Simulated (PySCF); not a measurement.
**6-methylbenzo[b]thiophene: NMR shifts in solvents**

Aim: compute the NMR shifts of 6-methylbenzo[b]thiophene (`Cc1ccc2ccsc2c1`), and see what a dielectric continuum does where one was used.

Computed with PySCF 2.14.0, with density-fitted response routines of our own, on a single molecule, in the gas phase or a continuum. Atoms are numbered from 0 throughout.

## Step 1: The starting structure

18 atoms, charge 0, multiplicity 1; geometry from: GFN2-xTB. The atoms were then displaced at random by about 0.01 Å, so the start is not that level's minimum.

Bonds of the start (Å): C0–C1 1.48, C1–C2 1.40, C2–C3 1.43, C3–C4 1.38, C4–C5 1.43, C5–C6 1.36, C6–S7 1.73, S7–C8 1.76, C8–C9 1.39, C9–C1 1.38, C8–C4 1.39, C0–H10 1.07, C0–H11 1.09, C0–H12 1.15, C2–H13 1.08, C3–H14 1.06, C5–H15 1.09, C6–H16 1.06, C9–H17 1.08.

## Step 2: Optimising the geometry at PBE0-D3(BJ)/def2-SVP

What the job is given:

```
{"job": {"xc": "PBE0", "basis": "def2-SVP", "d3": "d3bj", "grid": 1, "shake": 0.01, "kind": "geom"}, "charge": 0, "multiplicity": 1}
C     -2.904980    -0.478650    -0.311190
C     -1.476380    -0.142740    -0.143180
C     -1.092160     1.110550     0.335780
C      0.287610     1.427830     0.530060
C      1.231380     0.470500     0.227010
C      2.650440     0.573670     0.344990
C      3.289080    -0.564380    -0.035430
S      2.210480    -1.805900    -0.559970
C      0.824250    -0.773820    -0.228330
C     -0.513220    -1.092090    -0.427930
H     -3.080790    -1.174670    -1.109440
H     -3.319080    -0.885720     0.608970
H     -3.522570     0.456990    -0.546610
H     -1.846810     1.850950     0.579420
H      0.541300     2.385850     0.906320
H      3.164230     1.462220     0.706060
H      4.334790    -0.753460    -0.054940
H     -0.805100    -2.055180    -0.807350
```

Run with:

```
> OMP_NUM_THREADS=1 python probes_run.py task.json out
```

The driver reads the jobs from task.json and runs them one after another.

What it wrote:

```text
step   0  E = -745.06507523  max force = 0.060241
step   1  E = -745.07233724  max force = 0.005376
step   2  E = -745.07282525  max force = 0.002496
step   3  E = -745.07280066  max force = 0.002970
step   4  E = -745.07288709  max force = 0.000603
step   5  E = -745.07288721  max force = 0.000736
step   6  E = -745.07289173  max force = 0.000275
optimisation converged
```

Wall time 2.8 min (1 thread of Intel Xeon Platinum 8175M at 2.50GHz, shared host); peak memory 0.77 GiB.

The steps of the relaxation:

```
step  energy from step 0 (eV)  largest force component (eV/Å)
   0                   0.0000                          3.0977
   1                  -0.1976                          0.2764
   2                  -0.2109                          0.1283
   3                  -0.2102                          0.1527
   4                  -0.2126                          0.0310
   5                  -0.2126                          0.0378
   6                  -0.2127                          0.0141
```

Close pairs (by a distance rule), those that changed most:

```
  bond  before (Å)  after (Å)  change (Å)
 C2–C3       1.429      1.383      -0.046
C0–H12       1.146      1.101      -0.045
C3–H14       1.060      1.093      +0.033
 C4–C8       1.386      1.415      +0.029
 C3–C4       1.378      1.406      +0.028
C6–H16       1.063      1.090      +0.027
C0–H10       1.074      1.099      +0.026
 C0–C1       1.477      1.501      +0.024
```

The final coordinates are the input of the step that follows.

```
                         at the end point                value
  point group (found at 0.08 Å tolerance)                   C1
rotational constants (GHz, main isotopes)  2.670, 0.880, 0.665
                        dipole moment (D)                 0.66
```

## Step 3: Nuclear shieldings: PBE0/pcSseg-1 in methanol

What the job is given:

```
{"job": {"kind": "nmr", "xc": "PBE0", "basis": "pcSseg-1", "solvent": "methanol", "pop": true}, "charge": 0, "multiplicity": 1}
C     -2.936089    -0.408445    -0.421873
C     -1.479241    -0.122959    -0.198261
C     -1.072443     1.134387     0.301796
C      0.257426     1.427635     0.544164
C      1.244152     0.458863     0.288936
C      2.669554     0.527051     0.453846
C      3.291057    -0.627582     0.091968
S      2.195043    -1.848031    -0.468401
C      0.832923    -0.798064    -0.213743
C     -0.512670    -1.089925    -0.457241
H     -3.082569    -1.293606    -1.056809
H     -3.453747    -0.595822     0.533915
H     -3.442148     0.442912    -0.901955
H     -1.834037     1.893602     0.499714
H      0.546053     2.408830     0.929369
H      3.197208     1.405046     0.828732
H      4.358943    -0.842836     0.119949
H     -0.804955    -2.067342    -0.849289
```

Method: GIAO PBE0/pcSseg-1 NMR shielding, non-relativistic, IEF-PCM methanol.

What it wrote:

```text
coarse grid: 16360 points
cycle   1  E = -745.2634647591  dE =  1.799e+00  |g| = 3.684e-01  |ddm| = 4.517e+00
cycle   2  E = -745.2614105871  dE =  2.054e-03  |g| = 3.870e-01  |ddm| = 8.984e-01
cycle   3  E = -745.3017153864  dE = -4.030e-02  |g| = 6.792e-02  |ddm| = 4.607e-01
cycle   4  E = -745.3027664462  dE = -1.051e-03  |g| = 3.149e-02  |ddm| = 1.016e-01
cycle   5  E = -745.3030027573  dE = -2.363e-04  |g| = 7.642e-03  |ddm| = 3.220e-02
cycle   6  E = -745.3030169051  dE = -1.415e-05  |g| = 1.672e-03  |ddm| = 9.745e-03
cycle   7  E = -745.3030174691  dE = -5.640e-07  |g| = 6.258e-04  |ddm| = 1.795e-03
final grid: 155600 points
cycle   8  E = -745.3652367097  dE = -3.304e-05  |g| = 9.117e-03  |ddm| = 5.600e-02
cycle   9  E = -745.3652264018  dE =  1.031e-05  |g| = 1.102e-02  |ddm| = 2.301e-02
cycle  10  E = -745.3652590764  dE = -3.267e-05  |g| = 1.115e-03  |ddm| = 1.333e-02
cycle  11  E = -745.3652593802  dE = -3.039e-07  |g| = 2.872e-04  |ddm| = 1.283e-03
cycle  12  E = -745.3652594000  dE = -1.971e-08  |g| = 9.374e-05  |ddm| = 3.526e-04
cycle  13  E = -745.3652594020  dE = -2.025e-09  |g| = 2.646e-05  |ddm| = 1.057e-04
cycle  14  E = -745.3652594021  dE = -1.564e-10  |g| = 8.492e-06  |ddm| = 3.000e-05
converged SCF energy = -745.3652594021

GIAO shielding tensors (ppm)
atom      isotropic    diamagn.    paramagn.     s11        s22        s33       span
  0 C      161.626     242.840     -81.215    141.080    155.377    188.419     47.339
  1 C       43.693     261.267    -217.574    -56.376     14.131    173.325    229.701
  2 C       52.766     252.327    -199.562    -50.115     43.152    165.260    215.376
  3 C       55.460     249.689    -194.228    -43.539     39.870    170.049    213.588
  4 C       44.021     254.980    -210.959    -33.058      9.303    155.817    188.874
  5 C       54.835     246.816    -191.981    -30.255     52.543    142.215    172.470
  6 C       49.877     264.841    -214.964    -43.615     53.426    139.819    183.434
  7 S      330.417    1056.448    -726.030    203.936    376.044    411.272    207.337
  8 C       38.113     262.332    -224.219    -32.274      6.572    140.041    172.315
  9 C       56.533     248.243    -191.710    -39.285     49.888    158.996    198.282
 10 H       28.915      27.724       1.191     23.477     28.742     34.527     11.050
 11 H       28.411      26.386       2.025     24.486     25.943     34.804     10.319
 12 H       28.584      26.887       1.697     23.387     27.693     34.672     11.285
 13 H       23.633      31.937      -8.304     19.085     23.978     27.836      8.751
 14 H       23.096      31.349      -8.253     17.943     24.451     26.894      8.951
 15 H       23.611      30.021      -6.409     19.294     24.423     27.117      7.823
 16 H       23.739      29.315      -5.576     20.052     24.446     26.719      6.667
 17 H       23.227      32.147      -8.921     17.571     23.079     29.030     11.460
```

Wall time 76 s (1 thread of Intel Xeon Platinum 8175M at 2.50GHz, shared host); peak memory 1.1 GiB.

The references, computed at this level on geometries of the same kind, shield at (ppm): 1H TMS 31.24, 13C TMS 185.5, 33S CS2 495. Their shielding less the atom's gives the shift. The references are single molecules in the same continuum. Atoms listed in one row are averaged.

```
        atoms                                         environment  σ (ppm)  δ (ppm)
           C8                         ring-fusion aromatic carbon     38.1    147.4
           C1                         substituted aromatic carbon     43.7    141.8
           C4                         ring-fusion aromatic carbon     44.0    141.4
           C6                 aromatic CH next to the ring sulfur     49.9    135.6
           C2                                         aromatic CH     52.8    132.7
           C5                                         aromatic CH     54.8    130.6
           C3                                         aromatic CH     55.5    130.0
           C9                                         aromatic CH     56.5    128.9
           C0                   methyl carbon on an aromatic ring    161.6     23.8
          H14                          hydrogen on an aromatic CH    23.10     8.14
          H17                          hydrogen on an aromatic CH    23.23     8.01
          H15                          hydrogen on an aromatic CH    23.61     7.63
          H13                          hydrogen on an aromatic CH    23.63     7.61
          H16  hydrogen on an aromatic CH next to the ring sulfur    23.74     7.50
H10, H11, H12     hydrogen on a methyl carbon on an aromatic ring    28.64     2.60
           S7                                aromatic ring sulfur      330      165
```

Charges from the same density, by scheme (e):

```
atoms  Mulliken    IAO  Hirshfeld  ESP fit
   C0     -0.14  -0.42      -0.11    -0.54
   C1     -0.35   0.01       0.00     0.23
   C2     -0.04  -0.17      -0.06    -0.23
   C3     -0.02  -0.16      -0.06    -0.40
   C4     -0.10  -0.03      -0.03     0.39
   C5      0.00  -0.19      -0.08    -0.46
   C6     -0.27  -0.30      -0.08    -0.21
   S7      0.29   0.29       0.07     0.00
   C8     -0.38  -0.14      -0.04    -0.09
   C9      0.08  -0.18      -0.07    -0.33
```

Mayer bond orders: C0–C1 1.08, C1–C2 1.33, C2–C3 1.51, C3–C4 1.30, C4–C5 1.17, C5–C6 1.64, C6–S7 1.10, S7–C8 1.10, C8–C9 1.33, C9–C1 1.45, C8–C4 1.28.

Ring of atoms C1, C2, C3, C4, C8, C9: NICS(0) -9.2, NICS(1) -11.6, NICS(1)zz -28.2 ppm (means of both faces).

Ring of atoms C4, C5, C6, S7, C8: NICS(0) -10.7, NICS(1) -10.4, NICS(1)zz -22.8 ppm (means of both faces).

## Step 4: Nuclear shieldings: PBE0/pcSseg-1 in tetrahydrofuran

The job, as its differences from that of step 3:

```diff
@@ -1,2 +1,2 @@
-{"job": {"kind": "nmr", "xc": "PBE0", "basis": "pcSseg-1", "solvent": "methanol", "pop": true}, "charge": 0, "multiplicity": 1}
+{"job": {"kind": "nmr", "xc": "PBE0", "basis": "pcSseg-1", "solvent": "tetrahydrofuran", "pop": false}, "charge": 0, "multiplicity": 1}
 C     -2.936089    -0.408445    -0.421873
```

Level: GIAO PBE0/pcSseg-1 NMR shielding, non-relativistic, IEF-PCM tetrahydrofuran.

What it wrote:

```text
coarse grid: 16360 points
cycle   1  E = -745.2615777854  dE =  1.801e+00  |g| = 3.710e-01  |ddm| = 4.518e+00
cycle   2  E = -745.2578755977  dE =  3.702e-03  |g| = 3.961e-01  |ddm| = 9.270e-01
cycle   3  E = -745.3001955959  dE = -4.232e-02  |g| = 7.202e-02  |ddm| = 4.847e-01
cycle   4  E = -745.3014100553  dE = -1.214e-03  |g| = 3.207e-02  |ddm| = 1.081e-01
cycle   5  E = -745.3016547780  dE = -2.447e-04  |g| = 8.185e-03  |ddm| = 3.346e-02
cycle   6  E = -745.3016711943  dE = -1.642e-05  |g| = 1.812e-03  |ddm| = 1.040e-02
cycle   7  E = -745.3016718617  dE = -6.674e-07  |g| = 7.032e-04  |ddm| = 2.032e-03
final grid: 155600 points
cycle   8  E = -745.3639014045  dE = -3.253e-05  |g| = 9.252e-03  |ddm| = 5.569e-02
cycle   9  E = -745.3638890625  dE =  1.234e-05  |g| = 1.143e-02  |ddm| = 2.388e-02
cycle  10  E = -745.3639242978  dE = -3.524e-05  |g| = 1.267e-03  |ddm| = 1.417e-02
cycle  11  E = -745.3639246988  dE = -4.010e-07  |g| = 3.008e-04  |ddm| = 1.446e-03
cycle  12  E = -745.3639247206  dE = -2.177e-08  |g| = 9.751e-05  |ddm| = 3.772e-04
cycle  13  E = -745.3639247228  dE = -2.177e-09  |g| = 2.694e-05  |ddm| = 1.073e-04
cycle  14  E = -745.3639247229  dE = -1.621e-10  |g| = 9.050e-06  |ddm| = 3.091e-05
converged SCF energy = -745.3639247229

GIAO shielding tensors (ppm)
atom      isotropic    diamagn.    paramagn.     s11        s22        s33       span
  0 C      161.496     242.889     -81.392    140.803    155.370    188.316     47.513
  1 C       44.028     261.232    -217.204    -56.159     14.970    173.272    229.430
  2 C       52.948     252.385    -199.437    -49.908     43.829    164.923    214.831
  3 C       55.557     249.870    -194.313    -43.528     40.474    169.724    213.251
  4 C       43.954     254.863    -210.909    -33.142      9.181    155.822    188.964
  5 C       55.041     247.017    -191.976    -29.924     53.057    141.989    171.912
  6 C       50.134     264.822    -214.688    -43.370     53.987    139.783    183.153
  7 S      329.426    1056.476    -727.050    202.066    376.174    410.037    207.971
  8 C       37.969     262.252    -224.283    -32.368      6.189    140.086    172.454
  9 C       56.620     248.441    -191.821    -39.287     50.543    158.605    197.892
 10 H       28.946      27.768       1.178     23.519     28.780     34.540     11.021
 11 H       28.421      26.436       1.985     24.499     25.962     34.802     10.303
 12 H       28.604      26.933       1.672     23.413     27.723     34.678     11.265
 13 H       23.689      31.963      -8.275     19.153     24.015     27.899      8.746
 14 H       23.151      31.386      -8.234     18.015     24.474     26.965      8.950
 15 H       23.671      30.060      -6.389     19.375     24.469     27.168      7.793
 16 H       23.806      29.343      -5.537     20.142     24.520     26.757      6.614
 17 H       23.287      32.194      -8.907     17.656     23.107     29.098     11.441
```

Run time: 70 s. Hardware: 1 thread of Intel Xeon Platinum 8175M at 2.50GHz, shared host; peak memory 1.1 GiB.

Key values: δ C8 147.3, C4 141.3, C1 141.3, C6 135.1, H14 8.09, H17 7.96 ppm.

## Step 5: Comparing the runs: NMR shifts

Shifts (ppm) of some atoms, chosen among heavy atoms and hydrogens apart, with basis size and wall time:

```
                             run     C1     C6     C2     C5   H17   H16   S7  functions  time
       PBE0/pcSseg-1 in methanol  141.8  135.6  132.7  130.6  8.01  7.50  165        217  76 s
PBE0/pcSseg-1 in tetrahydrofuran  141.3  135.1  132.3  130.2  7.96  7.44  166        217  70 s
```

The continuum's effect on the ground state:

```
        solvent      ε  polarisation energy (Eh)  μ (D)
tetrahydrofuran   7.43                   -0.0065   0.90
       methanol  32.61                   -0.0081   0.94
```

## Step 6: Summary of results

| quantity | value |
| --- | --- |
| point group | C1 |
| rotational constants (main isotopes) | 2.67, 0.88, 0.66 GHz |
| 13C shifts against TMS (PBE0/pcSseg-1, methanol) | 147.4, 141.8, 141.4, 135.6, 132.7, 130.6, 130.0, 128.9, 23.8 ppm |
| 1H shifts against TMS (PBE0/pcSseg-1, methanol, means over atoms taken as alike) | 8.14, 8.01, 7.63, 7.61, 7.50, 2.60 ppm |
| 33S shifts against CS2 (PBE0/pcSseg-1, methanol) | 165 ppm |
| range of the shift of S7 | 165 to 166 ppm |

**Reading.** Relaxing lowered the energy by 0.213 eV in 6 steps; the close pair that moved most is C2–C3, from 1.429 to 1.383 Å. At PBE0/pcSseg-1: The widest tensor belongs to C1: span 230 ppm, with a paramagnetic part of -218 ppm. NICS(1)zz of -28 ppm above the planar ring from C1 marks a diatropic (aromatic) ring current. NICS(1)zz of -23 ppm above the planar ring from C4 marks a diatropic (aromatic) ring current. Across the 2 runs the shift of S7 moves most, between 165 (PBE0/pcSseg-1 in methanol) and 166 ppm (PBE0/pcSseg-1 in tetrahydrofuran). The continuum holds electrostatics alone: no hydrogen bonds to the solvent, and the gas-phase geometry is kept.
